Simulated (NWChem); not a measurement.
# CH2FNO2Si (SMILES O=C1N[Si]1(O)F) at 3 levels

Wanted: a comparison of 3 runs (HF/STO-3G, HF/3-21G, B3LYP/6-31G*) of CH2FNO2Si. 

The calculation is run with NWChem 7.3.0.

### 1 The system as given

CH2FNO2Si: 8 atoms, total charge 0, spin state singlet. SMILES: `O=C1N[Si]1(O)F`. The shape is that of a PBE0-D4/def2-TZVP optimisation. This is one conformer, not always the lowest.

Bond lengths: O1–C2 1.191 Å, C2–N3 1.397 Å, C2–Si4 1.840 Å, N3–Si4 1.705 Å, Si4–O5 1.617 Å, Si4–F6 1.577 Å, N3–H7 1.015 Å, O5–H8 0.959 Å. Some angles: O1–C2–N3 133.9°, O1–C2–Si4 164.3°, N3–C2–Si4 61.8°, C2–N3–Si4 72.0°, C2–Si4–N3 46.2°, C2–Si4–O5 130.4°, C2–Si4–F6 124.3°, N3–Si4–O5 122.4°, N3–Si4–F6 117.9°, O5–Si4–F6 103.7°.

### 2 Energy and gradient at HF/STO-3G (run 1)

Input file ch2fno2si.nw:

```
start ch2fno2si
title "CH2FNO2Si gradient"
memory stack 880 mb heap 220 mb global 1100 mb

geometry units angstroms noautosym nocenter noautoz
O     1.986900    1.097800    0.977300
C     0.987300    0.562400    0.613700
N     0.566900   -0.769000    0.556600
Si   -0.694700    0.207900   -0.043000
O    -1.223700    0.099200   -1.567600
F    -2.019600    0.307400    0.806300
H     1.056900   -1.601900    0.866200
H    -0.567700    0.039100   -2.265100
end

basis spherical bse
* library STO-3G
end

scf
thresh 1e-08
maxiter 80
print low
end

task scf gradient
```

Command:

```bash
$ nwchem ch2fno2si.nw > ch2fno2si.out
```

Log:

```text
[...]
  functions       =    36
[...]
  wavefunction    = RHF
[...]
         Total SCF energy =   -623.596683107721
      One-electron energy =  -1464.114948941389
      Two-electron energy =    541.323746603078
 Nuclear repulsion energy =    299.194519230589
        Time for solution =      5.3s
[...]
                         RHF ENERGY GRADIENTS
    atom               coordinates                        gradient
                 x          y          z           x          y          z
   1 O       3.754697   2.074541   1.846829   -0.036413  -0.031212  -0.012199
   2 C       1.865726   1.062782   1.159725    0.042932   0.023436   0.016187
   3 N       1.071286  -1.453199   1.051821    0.016355  -0.001257   0.008589
   4 Si     -1.312793   0.392874  -0.081258   -0.044493  -0.000219  -0.014664
   5 O      -2.312458   0.187461  -2.962334    0.029161   0.001304   0.001653
   6 F      -3.816491   0.580902   1.523686    0.013940  -0.000695  -0.009839
   7 H       1.997251  -3.027152   1.636881    0.000329   0.007803  -0.001122
   8 H      -1.072797   0.073888  -4.280418   -0.021810   0.000840   0.011396
 Task  times  cpu:        7.6s     wall:        7.6s
 Total times  cpu:        7.6s     wall:        7.6s
```

Wall time 8.4 s (1 thread of Intel Xeon Platinum 8375C at 2.90GHz (Ice Lake), shared host); peak memory 0.099 GiB.

### 3 Energy and gradient at HF/3-21G (run 2)

Input file run.py:

```python
from ase import Atoms
from ase.calculators.nwchem import NWChem

system = Atoms(['O', 'C', 'N', 'Si', 'O', 'F', 'H', 'H'], positions=[
    [1.986900, 1.097800, 0.977300],
    [0.987300, 0.562400, 0.613700],
    [0.566900, -0.769000, 0.556600],
    [-0.694700, 0.207900, -0.043000],
    [-1.223700, 0.099200, -1.567600],
    [-2.019600, 0.307400, 0.806300],
    [1.056900, -1.601900, 0.866200],
    [-0.567700, 0.039100, -2.265100],
])

calc = NWChem(
    label='ch2fno2si',
    theory='scf',
    memory='2200 mb',
    basis='3-21G',
    basispar='spherical bse',
    scf={'nopen': '0', 'rhf': None, 'thresh': '1e-08', 'maxiter': '80', 'print': 'low'},
)
system.calc = calc

forces = system.get_forces()
e = system.get_potential_energy()
print(f"E = {e:.6f} eV")
print("forces (eV/A):")
for s, f in zip(system.symbols, forces):
    print(f"{s:2s} {f[0]:10.5f} {f[1]:10.5f} {f[2]:10.5f}")
```

Command:

```bash
$ export ASE_NWCHEM_COMMAND="nwchem PREFIX.nwi > PREFIX.nwo"
$ python run.py
```

Log:

```text
E = -17094.956650 eV
forces (eV/A):
O     0.21181    0.36515    0.05893
C     0.71297    0.48059    0.20718
N     0.77149   -1.31455    0.40068
Si   -0.02556   -0.23577    0.29413
O     0.32494    0.07168   -0.90287
F    -1.18538    0.23983    0.87813
H    -0.52240    0.43390   -0.24482
H    -0.28791   -0.04088   -0.69137
```

The calculator wrote ch2fno2si.nwi:

```
title "ch2fno2si"

permanent_dir ch2fno2si

scratch_dir ch2fno2si

start ch2fno2si

geometry units angstrom nocenter noautosym noautoz
  O  1.9869000000000001e+00 1.0978000000000001e+00 9.7729999999999995e-01
  C  9.8729999999999996e-01 5.6240000000000001e-01 6.1370000000000002e-01
  N  5.6689999999999996e-01 -7.6900000000000002e-01 5.5659999999999998e-01
  Si -6.9469999999999998e-01 2.0790000000000000e-01 -4.2999999999999997e-02
  O  -1.2237000000000000e+00 9.9199999999999997e-02 -1.5676000000000001e+00
  F  -2.0196000000000001e+00 3.0740000000000001e-01 8.0630000000000002e-01
  H  1.0569000000000000e+00 -1.6019000000000001e+00 8.6619999999999997e-01
  H  -5.6769999999999998e-01 3.9100000000000003e-02 -2.2650999999999999e+00
end

memory 2200 mb

basis spherical bse noprint
   * library 3-21G
end

scf
  nopen 0
  rhf
  thresh 1e-08
  maxiter 80
  print low
end

task scf gradient
```

ch2fno2si.nwo:

```text
Northwest Computational Chemistry Package (NWChem) 7.3.0
             --------------------------------------------------------

           Job information
           ---------------

    nwchem branch   = 7.3.0
    use scalapack   = T
    input           = ch2fno2si.nwi
    prefix          = ch2fno2si.
    data base       = ch2fno2si/ch2fno2si.db
    status          = startup
    nproc           =        1

           Memory information
           ------------------

    heap     =     72089598 doubles =      550.0 Mbytes
    stack    =     72089595 doubles =      550.0 Mbytes
    global   =    144179200 doubles =     1100.0 Mbytes (distinct from heap & stack)
    total    =    288358393 doubles =     2200.0 Mbytes
    verify   = yes
    hardfail = no

[... 40 lines left out ...]
            Nuclear Dipole moment (a.u.)
[... 72 lines left out ...]
       Final RHF  results
       ------------------

         Total SCF energy =   -628.228074621271
      One-electron energy =  -1463.894483623014
      Two-electron energy =    536.471889771154
 Nuclear repulsion energy =    299.194519230589

        Time for solution =      3.6s

                              NWChem Gradients Module
                              -----------------------

                         RHF ENERGY GRADIENTS

    atom               coordinates                        gradient
                 x          y          z           x          y          z
   1 O       3.754697   2.074541   1.846829   -0.004119  -0.007101  -0.001146
   2 C       1.865726   1.062782   1.159725   -0.013865  -0.009346  -0.004029
   3 N       1.071286  -1.453199   1.051821   -0.015003   0.025564  -0.007792
[... 4 lines of this table left out ...]
   8 H      -1.072797   0.073888  -4.280418    0.005599   0.000795   0.013445

 Task  times  cpu:        6.7s     wall:        6.7s
 Total times  cpu:        6.7s     wall:        6.7s
```

Run time: 8.4 s. Hardware: 1 thread of Intel Xeon Platinum 8375C at 2.90GHz (Ice Lake), shared host; peak memory 0.099 GiB.

### 4 Energy and gradient at B3LYP/6-31G(d) (Cartesian functions) (run 3)

Input file run.py:

```python
from ase import Atoms
from ase.calculators.nwchem import NWChem

system = Atoms(['O', 'C', 'N', 'Si', 'O', 'F', 'H', 'H'], positions=[
    [1.986900, 1.097800, 0.977300],
    [0.987300, 0.562400, 0.613700],
    [0.566900, -0.769000, 0.556600],
    [-0.694700, 0.207900, -0.043000],
    [-1.223700, 0.099200, -1.567600],
    [-2.019600, 0.307400, 0.806300],
    [1.056900, -1.601900, 0.866200],
    [-0.567700, 0.039100, -2.265100],
])

calc = NWChem(
    label='struct',
    theory='dft',
    memory='2200 mb',
    basis='6-31G*',
    dft={'xc': 'b3lyp', 'mult': '1', 'grid': 'fine', 'convergence': 'energy 1e-08', 'iterations': '100', 'mulliken': None},
)
system.calc = calc

forces = system.get_forces()
print(f"energy = {system.get_potential_energy():.6f} eV")
print("forces (eV/A):")
for s, f in zip(system.symbols, forces):
    print(f"{s:2s} {f[0]:10.5f} {f[1]:10.5f} {f[2]:10.5f}")
print("dipole (e A):", system.get_dipole_moment().round(4))
```

Command:

```bash
$ export ASE_NWCHEM_COMMAND="nwchem PREFIX.nwi > PREFIX.nwo"
$ python run.py
```

Log:

```text
energy = -17249.763525 eV
forces (eV/A):
O     0.85942    0.54240    0.31208
C    -0.36695   -0.04412   -0.14763
N     0.08356   -0.52785    0.03810
Si    0.15010    0.25516    0.01131
O    -0.50892   -0.03337   -0.42814
F    -0.61979    0.05183    0.42326
H     0.12264   -0.21844    0.09179
H     0.27994   -0.02571   -0.30072
dipole (e A): [-0.0189 -0.4809 -0.4288]
```

The calculator wrote struct.nwi:

```
title "struct"

permanent_dir struct

scratch_dir struct

start struct

geometry units angstrom nocenter noautosym noautoz
  O  1.9869000000000001e+00 1.0978000000000001e+00 9.7729999999999995e-01
  C  9.8729999999999996e-01 5.6240000000000001e-01 6.1370000000000002e-01
  N  5.6689999999999996e-01 -7.6900000000000002e-01 5.5659999999999998e-01
  Si -6.9469999999999998e-01 2.0790000000000000e-01 -4.2999999999999997e-02
  O  -1.2237000000000000e+00 9.9199999999999997e-02 -1.5676000000000001e+00
  F  -2.0196000000000001e+00 3.0740000000000001e-01 8.0630000000000002e-01
  H  1.0569000000000000e+00 -1.6019000000000001e+00 8.6619999999999997e-01
  H  -5.6769999999999998e-01 3.9100000000000003e-02 -2.2650999999999999e+00
end

memory 2200 mb

basis noprint
   * library 6-31G*
end

dft
  xc b3lyp
  mult 1
  grid fine
  convergence energy 1e-08
  iterations 100
  mulliken
end

task dft gradient
```

struct.nwo:

```text
Northwest Computational Chemistry Package (NWChem) 7.3.0
             --------------------------------------------------------

           Job information
           ---------------

    nwchem branch   = 7.3.0
    use scalapack   = T
    input           = struct.nwi
    prefix          = struct.
    data base       = struct/struct.db
    status          = startup
    nproc           =        1

           Memory information
           ------------------

    heap     =     72089596 doubles =      550.0 Mbytes
    stack    =     72089601 doubles =      550.0 Mbytes
    global   =    144179200 doubles =     1100.0 Mbytes (distinct from heap & stack)
    total    =    288358397 doubles =     2200.0 Mbytes
    verify   = yes
    hardfail = no

[... 112 lines left out ...]
  convergence criterion.
[... 43 lines left out ...]
          Spatial weights used:  Erf1
[... 31 lines left out ...]
 Total energy =    -633.076136
[... 43 lines left out ...]
         Total DFT energy =     -633.917122404396
[... 3 lines left out ...]
 Nuclear repulsion energy =      299.194519230589
[... 752 lines left out ...]
          Convergence on gradient requested:  5.00D-04
[... 30 lines left out ...]
          total energy or number of iterations.
[... 26 lines left out ...]
                         DFT ENERGY GRADIENTS

    atom               coordinates                        gradient
                 x          y          z           x          y          z
   1 O       3.754697   2.074541   1.846829   -0.016713  -0.010548  -0.006069
   2 C       1.865726   1.062782   1.159725    0.007136   0.000858   0.002871
   3 N       1.071286  -1.453199   1.051821   -0.001625   0.010265  -0.000741
[... 4 lines of this table left out ...]
   8 H      -1.072797   0.073888  -4.280418   -0.005444   0.000500   0.005848

                 ----------------------------------------
                 |  Time  |  1-e(secs)   |  2-e(secs)   |
                 ----------------------------------------
                 |  CPU   |       0.02   |      17.86   |
                 ----------------------------------------
                 |  WALL  |       0.02   |      17.86   |
                 ----------------------------------------

 Task  times  cpu:       56.6s     wall:       56.6s
 Total times  cpu:       56.6s     wall:       56.6s
```

It took 59 s on 1 thread of Intel Xeon Platinum 8375C at 2.90GHz (Ice Lake), shared host; peak memory 0.12 GiB.

### 5 All runs side by side

```
run                               level  Cartesian functions  iteration cap  energy (Eh)  largest force (eV/Å)  wall time
  1                           HF/STO-3G                   no             80  -623.596683                 2.649      8.4 s
  2                            HF/3-21G                   no             80  -628.228075                 1.576      8.4 s
  3  B3LYP/6-31G* (Cartesian functions)                  yes            100  -633.917122                 1.063       59 s
```

### 6 What came out

```
                       quantity          value
            run 3: total energy  -633.91712 Eh
           run 3: dipole moment         3.10 D
             run 3: HOMO energy       -6.71 eV
             run 3: LUMO energy       -0.16 eV
           run 3: HOMO–LUMO gap        6.55 eV
run 3: largest force on an atom     1.063 eV/Å
```

In run 1 the basis is minimal, so the values are rough. All runs together took 75 s, the longest 59 s.
